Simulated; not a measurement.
# Ge3Se: which structure is lowest, part 3 of 3

Aim: relax 2 candidate structures of Ge3Se by the same steps and rank them by energy.

DFT PBE, scalar-relativistic, plane waves, PAW. Earlier steps stand in the parts before.

## Step 9: Relaxing cell and atoms (candidate B)

File input.yaml:

```yaml
crystal:
  lattice:
    - [0.0, 3.381826556, 3.381826556]
    - [3.381826556, 0.0, 3.381826556]
    - [3.381826556, 3.381826556, 0.0]
  atoms:
    - { symbol: Ge, position: [0.5, 0.5, 0.5] }
    - { symbol: Ge, position: [0.25, 0.25, 0.25] }
    - { symbol: Ge, position: [0.75, 0.75, 0.75] }
    - { symbol: Se, position: [0.0, 0.0, 0.0] }
basis:
  ecutwfc: 420
kpoints:
  mp_grid: { grid: [12, 12, 12] }
hamiltonian:
  xc: pbe
scf:
  occupations: { method: gaussian, width: 0.1 }
output:
  forces: true
  stress: true
  eigenvalues: true
relax:
  adjacent_minimum: "off"
  f_tol: 0.01
  max_steps: 80
  cell: { stress_tol: 0.05 }
```

Launch:

```console
$ dft run input.yaml --threads 1 --pin off --max-ram 2560MiB --backend cpu --events-out ev --progress --plain --runs-dir out
```

Log:

```text
Warning: RAYON_NUM_THREADS=1 ignored (pool sized by the plan → 1); use --threads N
Engine: dft, x86_64-unknown-linux-gnu
Pseudopotentials: kind: paw
Pseudopotential: Ge, paw, valence charge 14, recommended cutoff 420 eV (normal), Ge.paw
Pseudopotential: Se, paw, valence charge 16, recommended cutoff 420 eV (normal), Se.paw
Functional definition: PBE
  parameter kappa = 0.804
  parameter beta = 0.06672455060314922
  exchange = pbe_x(kappa = kappa, mu = beta*pi^2/3)
  correlation = pbe_c(beta = beta)
Crystal: 4 atoms, lattice volume = 77.354 Å³
Basis set: ecut = 420 eV, 1459 PW (Γ), exchange–correlation on 64×64×64 points (8 copies of the dense FFT grid, shifted against one another)
Bands: 35, of which v1, the nominal top of the filled ones, is band 29 counted from 1 (28 counted from 0)
Symmetry: 48 space group operations
Space group: Fm-3m (ITA 225), of the structure as read, at distance tolerance 4.3e-5 Å
k-points: 72 of 1728
Non-local potential: Ge, projectors of the file, l = 0: 2, l = 1: 2, l = 2: 3, l = 3: 1
Non-local potential: Se, projectors of the file, l = 0: 2, l = 1: 2, l = 2: 3, l = 3: 1
PAW form: soft (Blöchl's): semilocal exchange-correlation on the pseudo side does not see the compensation charge
PAW one-centre angular grid: Ge, 590 points (default); XC on 64 Gauss nodes
PAW one-centre angular grid: Se, 590 points (default); XC on 64 Gauss nodes
Initial density: superposition of atomic densities (neutral atoms: chi_scale 0, normalization atom), corrected by the library's trained network
Initial wavefunctions: pseudopotential atomic-orbital guess
Functional: x = pbe(κ = 0.804, μ = 0.2195149727645171), c = pbe(β = 0.06672455060314922)
SCF iter   1: F=—  HF=-18352.735712 eV  |F-HF|=—  |Δ(HF+E_count)|=         —  Δρ=2.54e-3  dr2=1.28e-2  ethr=1.77e-3  ⟨swp⟩=6.6  Hψ=9364  notcnv=0
preconditioner: auto → Kerker (q_TF=auto, 2.600 Å⁻¹)  [metal: Δε(μ)=0.017 eV  Ē_g=20.560 eV  σ=0.100 eV  W_gap=0.10  n_scr=14 (ndim 8)  ℏωp=29.3 eV  f_vac=0.000  D(μ)=2.02/eV (n_scr^D=14)]
SCF iter   2: F=—  HF=-18352.732605 eV  |F-HF|=—  |Δ(HF+E_count)|=   3.11e-3  Δρ=1.25e-3  dr2=3.09e-3  ethr=2.20e-5  ⟨swp⟩=1.2  Hψ=3175  notcnv=0
SCF iter   3: F=—  HF=-18352.731980 eV  |F-HF|=—  |Δ(HF+E_count)|=   6.24e-4  Δρ=4.39e-4  dr2=2.92e-4  ethr=5.32e-6  ⟨swp⟩=2.0  Hψ=4481  notcnv=0
SCF iter   4: F=—  HF=-18352.731899 eV  |F-HF|=—  |Δ(HF+E_count)|=   8.19e-5  Δρ=2.00e-4  dr2=2.95e-5  ethr=5.03e-7  ⟨swp⟩=2.0  Hψ=4539  notcnv=0
SCF iter   5: F=—  HF=-18352.731885 eV  |F-HF|=—  |Δ(HF+E_count)|=   1.37e-5  Δρ=4.81e-5  dr2=1.71e-6  ethr=5.09e-8  ⟨swp⟩=3.0  Hψ=4253  notcnv=0
SCF iter   6: F=—  HF=-18352.731885 eV  |F-HF|=—  |Δ(HF+E_count)|=   1.50e-7  Δρ=2.00e-5  dr2=2.07e-7  ethr=2.94e-9  ⟨swp⟩=2.0  Hψ=4541  notcnv=0
SCF iter   7: F=-18352.731885 eV  HF=-18352.731885 eV  |F-HF|=1.92e-8  |Δ(HF+E_count)|=   4.18e-8  Δρ=4.91e-6  dr2=1.18e-8  ethr=1.72e-10  ⟨swp⟩=6.7  Hψ=10237  notcnv=0
SCF 1 converged in 7 iterations: F = -18352.731885 eV  dr2 = 1.18e-8
relax step   1: F+E_penalty+E_count = -18352.73188467 eV  Δ(F+E_penalty+E_count) = +0.000e0 eV  max|allowed force component| = 8.095e-18 eV/Å  Δτ_max = 0.0000 Å  P = +1.708 GPa  Ω = 77.354 Å³  (7 SCF iters, dr2 threshold 1.00e-7 eV, accepted)
Crystal: 4 atoms, lattice volume = 80.479 Å³
Basis set: ecut = 420 eV, 1591 PW (Γ), exchange–correlation on 64×64×64 points (8 copies of the dense FFT grid, shifted against one another)
Initial density: handed on by an earlier stage of this run
Initial wavefunctions: those handed on with the density
iter 1 solved again at ethr=2.34e-5 eV; its pass at ethr=3.10e-3 eV (dr2=1.36e-2 eV) is discarded
SCF iter   1: F=—  HF=-18352.742154 eV  |F-HF|=—  |Δ(HF+E_count)|=         —  Δρ=2.49e-3  dr2=1.35e-2  ethr=2.34e-5  ⟨swp⟩=1.0  Hψ=11659  notcnv=0
preconditioner: auto → Kerker (q_TF=auto, 2.583 Å⁻¹)  [metal: Δε(μ)=0.023 eV  Ē_g=20.419 eV  σ=0.100 eV  W_gap=0.13  n_scr=14 (ndim 8)  ℏωp=28.7 eV  f_vac=0.000  D(μ)=2.08/eV (n_scr^D=14)]
SCF iter   2: F=—  HF=-18352.739758 eV  |F-HF|=—  |Δ(HF+E_count)|=   2.40e-3  Δρ=1.05e-3  dr2=2.71e-3  ethr=2.33e-5  ⟨swp⟩=1.6  Hψ=2599  notcnv=0
SCF iter   3: F=—  HF=-18352.739092 eV  |F-HF|=—  |Δ(HF+E_count)|=   6.67e-4  Δρ=4.22e-4  dr2=2.45e-4  ethr=4.67e-6  ⟨swp⟩=2.0  Hψ=4407  notcnv=0
SCF iter   4: F=—  HF=-18352.738993 eV  |F-HF|=—  |Δ(HF+E_count)|=   9.82e-5  Δρ=2.34e-4  dr2=2.85e-5  ethr=4.22e-7  ⟨swp⟩=2.0  Hψ=4622  notcnv=0
SCF iter   5: F=—  HF=-18352.738993 eV  |F-HF|=—  |Δ(HF+E_count)|=   1.02e-7  Δρ=3.61e-5  dr2=1.05e-6  ethr=4.91e-8  ⟨swp⟩=2.8  Hψ=4658  notcnv=0
SCF iter   6: F=—  HF=-18352.738993 eV  |F-HF|=—  |Δ(HF+E_count)|=   6.53e-8  Δρ=1.95e-5  dr2=1.58e-7  ethr=6.90e-10  ⟨swp⟩=5.9  Hψ=11110  notcnv=0
SCF iter   7: F=-18352.738993 eV  HF=-18352.738993 eV  |F-HF|=9.34e-9  |Δ(HF+E_count)|=   2.38e-7  Δρ=2.89e-6  dr2=1.18e-8  ethr=2.73e-10  ⟨swp⟩=4.0  Hψ=8465  notcnv=0
SCF 2 converged in 7 iterations: F = -18352.738993 eV  dr2 = 1.18e-8
relax step   2: F+E_penalty+E_count = -18352.73899311 eV  Δ(F+E_penalty+E_count) = -7.108e-3 eV  max|allowed force component| = 4.395e-17 eV/Å  Δτ_max = 0.0000 Å  P = -0.831 GPa  Ω = 80.479 Å³  energy of the carried Pulay correction = -5.142e-4 eV  (7 SCF iters, dr2 threshold 4.00e-7 eV, accepted)
Crystal: 4 atoms, lattice volume = 79.429 Å³
Basis set: ecut = 420 eV, 1471 PW (Γ), exchange–correlation on 64×64×64 points (8 copies of the dense FFT grid, shifted against one another)
iter 1 solved again at ethr=2.47e-6 eV; its pass at ethr=3.10e-3 eV (dr2=1.43e-3 eV) is discarded
SCF iter   1: F=—  HF=-18352.742410 eV  |F-HF|=—  |Δ(HF+E_count)|=         —  Δρ=8.15e-4  dr2=1.42e-3  ethr=2.47e-6  ⟨swp⟩=2.1  Hψ=10312  notcnv=0
preconditioner: auto → Kerker (q_TF=auto, 2.589 Å⁻¹)  [metal: Δε(μ)=0.025 eV  Ē_g=20.490 eV  σ=0.100 eV  W_gap=0.14  n_scr=14 (ndim 8)  ℏωp=28.9 eV  f_vac=0.000  D(μ)=2.08/eV (n_scr^D=14)]
SCF iter   2: F=—  HF=-18352.742158 eV  |F-HF|=—  |Δ(HF+E_count)|=   2.52e-4  Δρ=3.45e-4  dr2=2.87e-4  ethr=2.45e-6  ⟨swp⟩=1.5  Hψ=2593  notcnv=0
SCF iter   3: F=—  HF=-18352.742060 eV  |F-HF|=—  |Δ(HF+E_count)|=   9.84e-5  Δρ=1.34e-4  dr2=2.25e-5  ethr=4.95e-7  ⟨swp⟩=2.0  Hψ=4510  notcnv=0
SCF iter   4: F=—  HF=-18352.742054 eV  |F-HF|=—  |Δ(HF+E_count)|=   5.10e-6  Δρ=7.09e-5  dr2=2.60e-6  ethr=3.88e-8  ⟨swp⟩=2.3  Hψ=4659  notcnv=0
SCF iter   5: F=-18352.742054 eV  HF=-18352.742054 eV  |F-HF|=9.85e-8  |Δ(HF+E_count)|=   1.09e-8  Δρ=1.16e-5  dr2=1.05e-7  ethr=6.90e-10  ⟨swp⟩=5.5  Hψ=10431  notcnv=0
SCF 3 converged in 5 iterations: F = -18352.742054 eV  dr2 = 1.05e-7
relax step   3: F+E_penalty+E_count = -18352.74205440 eV  Δ(F+E_penalty+E_count) = -3.061e-3 eV  max|allowed force component| = 3.643e-17 eV/Å  Δτ_max = 0.0000 Å  P = -0.041 GPa  Ω = 79.429 Å³  energy of the carried Pulay correction = -3.436e-4 eV  (5 SCF iters, dr2 threshold 4.00e-7 eV, accepted)
Basis set: ecut = 420 eV, 1471 PW (Γ), exchange–correlation on 72×72×72 points (8 copies of the dense FFT grid, shifted against one another)
Initial wavefunctions: pseudopotential atomic-orbital guess (no wavefunctions were taken with the density)
iter 1 solved again at ethr=5.14e-8 eV; its pass at ethr=3.10e-3 eV (dr2=2.98e-5 eV) is discarded
SCF iter   1: F=—  HF=-18352.739876 eV  |F-HF|=—  |Δ(HF+E_count)|=         —  Δρ=8.07e-4  dr2=1.10e-5  ethr=5.14e-8  ⟨swp⟩=3.0  Hψ=14661  notcnv=0
preconditioner: auto → Kerker (q_TF=auto, 2.589 Å⁻¹)  [metal: Δε(μ)=0.035 eV  Ē_g=20.484 eV  σ=0.100 eV  W_gap=0.19  n_scr=14 (ndim 8)  ℏωp=28.9 eV  f_vac=0.000  D(μ)=2.07/eV (n_scr^D=14)]
SCF iter   2: F=—  HF=-18352.741747 eV  |F-HF|=—  |Δ(HF+E_count)|=   1.87e-3  Δρ=4.10e-4  dr2=2.85e-6  ethr=1.89e-8  ⟨swp⟩=1.0  Hψ=2520  notcnv=0
SCF iter   3: F=—  HF=-18352.742396 eV  |F-HF|=—  |Δ(HF+E_count)|=   6.50e-4  Δρ=4.65e-6  dr2=1.05e-8  ethr=4.91e-9  ⟨swp⟩=1.0  Hψ=2520  notcnv=0
SCF iter   4: F=—  HF=-18352.742396 eV  |F-HF|=—  |Δ(HF+E_count)|=   2.18e-8  Δρ=2.10e-6  dr2=2.91e-9  ethr=1.82e-11  ⟨swp⟩=2.0  Hψ=4624  notcnv=0
SCF iter   5: F=—  HF=-18352.742396 eV  |F-HF|=—  |Δ(HF+E_count)|=   1.04e-9  Δρ=9.29e-7  dr2=6.65e-10  ethr=5.01e-12  ⟨swp⟩=2.2  Hψ=3657  notcnv=0
SCF iter   6: F=-18352.742396 eV  HF=-18352.742396 eV  |F-HF|=2.18e-11  |Δ(HF+E_count)|=  3.93e-10  Δρ=1.33e-7  dr2=1.52e-11  ethr=1.00e-12  ⟨swp⟩=2.2  Hψ=9647  notcnv=0
SCF 4 converged in 6 iterations: F = -18352.742396 eV  dr2 = 1.52e-11
relax step   4: F+E_penalty+E_count = -18352.74239642 eV  Δ(F+E_penalty+E_count) = -3.420e-4 eV  max|allowed force component| = 3.816e-17 eV/Å  Δτ_max = 0.0000 Å  P = -0.040 GPa  Ω = 79.429 Å³  stress off target by 3.98e-2 GPa  SCF on the basis re-selected at this cell (its energy is not comparable with the rows above)  (6 SCF iters)
basis re-selected at this cell: Δ(F+E_penalty+E_count) = -3.420e-4 eV, ΔP = +0.001 GPa vs the last step (what re-selecting the basis moved, of the pressure what is left beyond the Pulay correction that the steps carried, after the strain that the cell walked since its last selection, with what the two solves' SCF thresholds leave and, on support functions, any second-order correction that the steps lacked; it is no measure of the basis error at this ecutwfc). The dense FFT grid was sized anew with the basis: this SCF ran on 36×36×36 points, the steps before it on 32×32×32, so part of this shift can come from that change (see relax.cell in the input reference). This SCF's stress stands 3.98e-2 GPa from its target on what of the cell is left free (relax.cell.stress_tol is 5.00e-2 GPa) and its largest allowed force component is 3.82e-17 eV/Å (relax.f_tol is 1.00e-2 eV/Å): within both
SCF converged after 6 iterations
Free energy (F): -18352.742396 eV
Harris-Foulkes:  -18352.742396 eV  (|F-HF|=2.18e-11)
Internal energy: -18352.732032 eV  (E = F + TS)
E sigma→0 (E₀):  -18352.737214 eV
Entropy (-TS):   -0.010364 eV (-2.591 meV/atom)
Fermi energy:    10.686392 eV
--- Per-component energies (eV) ---
  E_band       = -705.994247
  E_kinetic    = 446.349400
  E_local      = -8564.312634  (includes V_loc(G=0)·N_el)
  E_nonlocal   = 648.760966
  E_hartree    = 3875.533002
  E_xc         = -329.974697
  E_vxc        = -290.314665  (∫ρ·V_xc dr)
  E_paw        = -7958.719421  (= ΣΔE_a)
  E_vpaw       = -697.543412  (= ΣTr[D̂ρ^β])
  E_aug_tail   = 0.000280  (compensation charges beyond the density's cutoff)
  E_ewald      = -6470.368929
  E_smearing   = -0.010364  (= −TS)
  E_closure    = 0.000000  (closes the sum)
  Σ components = -18352.742396   (vs F -18352.742396, Δ=0.00e0)
--- Forces (eV/Å), atoms counted from 1 ---
  atom   1  Ge     0.00000000    -0.00000000     0.00000000
  atom   2  Ge     0.00000000     0.00000000    -0.00000000
  atom   3  Ge     0.00000000    -0.00000000     0.00000000
  atom   4  Se     0.00000000    -0.00000000     0.00000000
  max |Σ_I F_I| component: 1.39e-17 eV/Å
--- Stress (GPa, compression-positive) ---
       -0.039835      -0.000000      -0.000000
       -0.000000      -0.039835       0.000000
       -0.000000       0.000000      -0.039835
  P = ⅓ Tr σ = -0.0398 GPa (-0.398 kbar)
--- Band table (eV; the first three rows and the last of 72) ---
  k-point 0: bands = ["-37.5137", "-37.5137", "-37.5137", "-37.5129", "-37.5129", "-14.1583", "-14.1583", "-14.1474", "-14.1474", "-14.1474", "-14.1345", "-14.1345", "-14.1345", "-14.1146", "-14.1146", "-13.8610", "-13.8610", "-13.8610", "-13.8562", "-13.8562", "-3.8208", "1.4479", "4.8134", "7.0077", "7.2982", "7.2982", "7.2982", "8.9578", "8.9578", "8.9578", "9.9694", "9.9694", "9.9694", "14.9687", "14.9687"]
  k-point 1: bands = ["-37.5137", "-37.5137", "-37.5137", "-37.5129", "-37.5129", "-14.1575", "-14.1575", "-14.1479", "-14.1473", "-14.1473", "-14.1347", "-14.1347", "-14.1339", "-14.1153", "-14.1153", "-13.8612", "-13.8608", "-13.8608", "-13.8564", "-13.8564", "-3.7758", "1.3904", "4.6650", "6.7352", "7.1046", "7.2071", "7.2071", "9.0525", "9.0525", "9.4118", "9.9400", "9.9400", "10.5611", "15.2364", "15.2364"]
  k-point 2: bands = ["-37.5137", "-37.5137", "-37.5137", "-37.5129", "-37.5129", "-14.1551", "-14.1551", "-14.1487", "-14.1470", "-14.1470", "-14.1352", "-14.1352", "-14.1329", "-14.1174", "-14.1174", "-13.8617", "-13.8604", "-13.8604", "-13.8566", "-13.8566", "-3.6451", "1.2236", "4.2208", "6.1659", "7.0219", "7.0219", "7.1225", "9.0264", "9.0264", "10.1496", "10.1496", "10.3899", "11.8484", "15.9503", "15.9503"]
  k-point 71: bands = ["-37.5137", "-37.5137", "-37.5136", "-37.5129", "-37.5129", "-14.1473", "-14.1473", "-14.1460", "-14.1443", "-14.1416", "-14.1411", "-14.1411", "-14.1324", "-14.1241", "-14.1241", "-13.8608", "-13.8608", "-13.8589", "-13.8586", "-13.8558", "-2.6309", "1.6565", "1.6565", "1.8544", "7.2134", "7.7012", "7.9182", "7.9182", "11.9345", "11.9345", "13.9022", "14.0409", "14.3215", "14.9976", "15.4535"]
--- Relaxed structure (3 steps of the walk, 3 accepted, 1 SCFs on fresh bases) ---
  F+E_penalty+E_count = -18352.74239642 eV   max|allowed force component| = 3.816e-17 eV/Å   (the final SCF, on the basis selected at the relaxed cell)
  cell:  # Å, volume = 79.4288 Å³
    - [-4.276423536147513e-50, 3.411793462357191, 3.411793462357191]
    - [3.411793462357191, 8.916901057567279e-35, 3.411793462357191]
    - [3.411793462357191, 3.411793462357191, -5.22275633371798e-34]
  atoms:
    - { symbol: Ge, position: [0.5, 0.5, 0.5] }
    - { symbol: Ge, position: [0.25, 0.25, 0.25] }
    - { symbol: Ge, position: [0.7500000000000001, 0.7500000000000001, 0.7500000000000001] }
    - { symbol: Se, position: [6.622777758347971e-36, -6.131515027497808e-36, -2.2936408065825128e-35] }
```

It took 68 s on 1 thread of Intel Xeon Platinum 8259CL at 2.50GHz (Skylake/Cascade Lake), shared host; peak memory 0.54 GiB.

Step by step:

```csv
step,E - E(step 1) (eV/cell),largest force component (eV/Å),pressure (GPa),volume (Å³)
1,0.0000,0.0000,1.71,77.35
2,-0.0071,0.0000,-0.83,80.48
3,-0.0102,0.0000,-0.04,79.43
4,-0.0105,0.0000,-0.04,79.43
```

Step 1 is the start. Step 4 repeats the geometry before it on a plane-wave basis chosen anew for that cell, so its energy need not be comparable with the rows above.

Lengths and angles in the start's conventional setting:

|  | before | after | change |
| --- | --- | --- | --- |
| a (Å) | 6.764 | 6.824 | +0.9 % |
| b (Å) | 6.764 | 6.824 | +0.9 % |
| c (Å) | 6.764 | 6.824 | +0.9 % |
| volume (Å³/atom) | 19.34 | 19.86 | +2.7 % |
| shortest distance (Å) | 2.929 | 2.955 | +0.9 % |
| space group (0.01 Å) | Fm-3m | Fm-3m | same |

The run keeps the 48 symmetry operations of the start, so it could not have lowered the symmetry.

## Step 10: Variant: ecutwfc 250 eV, pseudopotentials.kind paw, pseudopotentials.source jth

File input.yaml:

```yaml
crystal:
  lattice:
    - [0.0, 3.4117934624, 3.4117934624]
    - [3.4117934624, 0.0, 3.4117934624]
    - [3.4117934624, 3.4117934624, 0.0]
  atoms:
    - { symbol: Ge, position: [0.5, 0.5, 0.5] }
    - { symbol: Ge, position: [0.25, 0.25, 0.25] }
    - { symbol: Ge, position: [0.75, 0.75, 0.75] }
    - { symbol: Se, position: [0.0, 0.0, 0.0] }
basis:
  ecutwfc: "250 eV"
kpoints:
  mp_grid: { grid: [12, 12, 12] }
hamiltonian:
  xc: pbe
  pseudopotentials: { kind: paw, source: jth }
scf:
  occupations: { method: gaussian, width: 0.1 }
output:
  forces: true
  eigenvalues: true
  stress: true
```

Launch:

```console
$ dft run input.yaml --threads 1 --pin off --max-ram 2560MiB --backend cpu --events-out ev --progress --plain --runs-dir out
```

Log, cut to the lines that bear on the results:

```text
Warning: basis.ecutwfc = 250 eV is below the records' recommended 1080 eV, and the density's cutoff is lower with it unless basis.ecutrho_ratio is high enough to keep the records' density cutoff: compare with a run at a higher cutoff
Warning: <dir> the checks of this Ge dataset prove no rule for summing its radial tables, as where they were carried onto another mesh than they were made on, and Gregory's rule is taken, under which a leading mesh point left out moves its sums only by what lay on the interval it spanned. [...]
Warning: <dir> the checks of this Se dataset prove no rule for summing its radial tables, as where they were carried onto another mesh than they were made on, and Gregory's rule is taken, under which a leading mesh point left out moves its sums only by what lay on the interval it spanned. [...]
Warning: RAYON_NUM_THREADS=1 ignored (pool sized by the plan → 1); use --threads N
[...]
SCF iter   7: F=-15414.832397 eV  HF=-15414.832397 eV  |F-HF|=8.99e-8  |Δ(HF+E_count)|=   4.39e-7  Δρ=7.36e-6  dr2=7.15e-8  ethr=2.08e-10  ⟨swp⟩=8.6  Hψ=10217  notcnv=0
[...]
SCF converged after 7 iterations
Free energy (F): -15414.832397 eV
[...]
E sigma→0 (E₀):  -15414.827233 eV
Entropy (-TS):   -0.010329 eV (-2.582 meV/atom)
Fermi energy:    11.628149 eV
[...]
--- Forces (eV/Å), atoms counted from 1 ---
  atom   1  Ge     0.00000000    -0.00000000     0.00000000
  atom   2  Ge    -0.00000000    -0.00000000     0.00000000
  atom   3  Ge     0.00000000     0.00000000    -0.00000000
  atom   4  Se    -0.00000000    -0.00000000    -0.00000000
[...]
--- Stress (GPa, compression-positive) ---
      -10.590468      -0.000000      -0.000000
       -0.000000     -10.590468      -0.000000
        0.000000      -0.000000     -10.590468
  P = ⅓ Tr σ = -10.5905 GPa (-105.905 kbar)
--- Band table (eV; the first three rows and the last of 72) ---
[...]
```

Run time: 6.8 s. Hardware: 1 thread of Intel Xeon Platinum 8259CL at 2.50GHz (Skylake/Cascade Lake), shared host; peak memory 0.39 GiB.

| run | ending | energy change | pressure (GPa) | gap (eV) | force (eV/Å) | cycles | time |
| --- | --- | --- | --- | --- | --- | --- | --- |
| step 9 | converged | - | 0.0 | 0.00 | 0.00 | - | 68 s |
| variant | converged | not comparable | -10.6 | 0.00 | 0.00 | 7 | 6.8 s |

Total energies don't compare across a change of potentials; the pressure goes from 0.0 to -10.6 GPa. The cutoff changed too. The cutoff is under what these potentials recommend, as the log warns, so basis error is mixed in.

## Step 11: What came out

What follows sums up all 3 parts.

Formation energies count from the elements, computed with the same settings in runs not shown here.

| candidate | start | space group at the end | atoms | volume (Å³/atom) | energy above the lowest (meV/atom) | gap on the mesh (eV) | formation energy (eV/atom) |
| --- | --- | --- | --- | --- | --- | --- | --- |
| A | TiAl3 (D0_22) type (I4/mmm, No. 139) | I4/mmm | 4 | 20.71 | 0.0 | 0.00 | +0.285 |
| B | anti-BiF3 (D0_3) type (Fm-3m, No. 225) | Fm-3m | 4 | 19.86 | 36.6 | 0.00 | +0.321 |

In words: The lowest is A, in I4/mmm; B follows 37 meV/atom higher. The ranking holds among these candidates alone. The lowest formation energy here, +0.28 eV/atom, is positive, so the elements lie lower than the structures tried; another structure of the compound can lie lower.
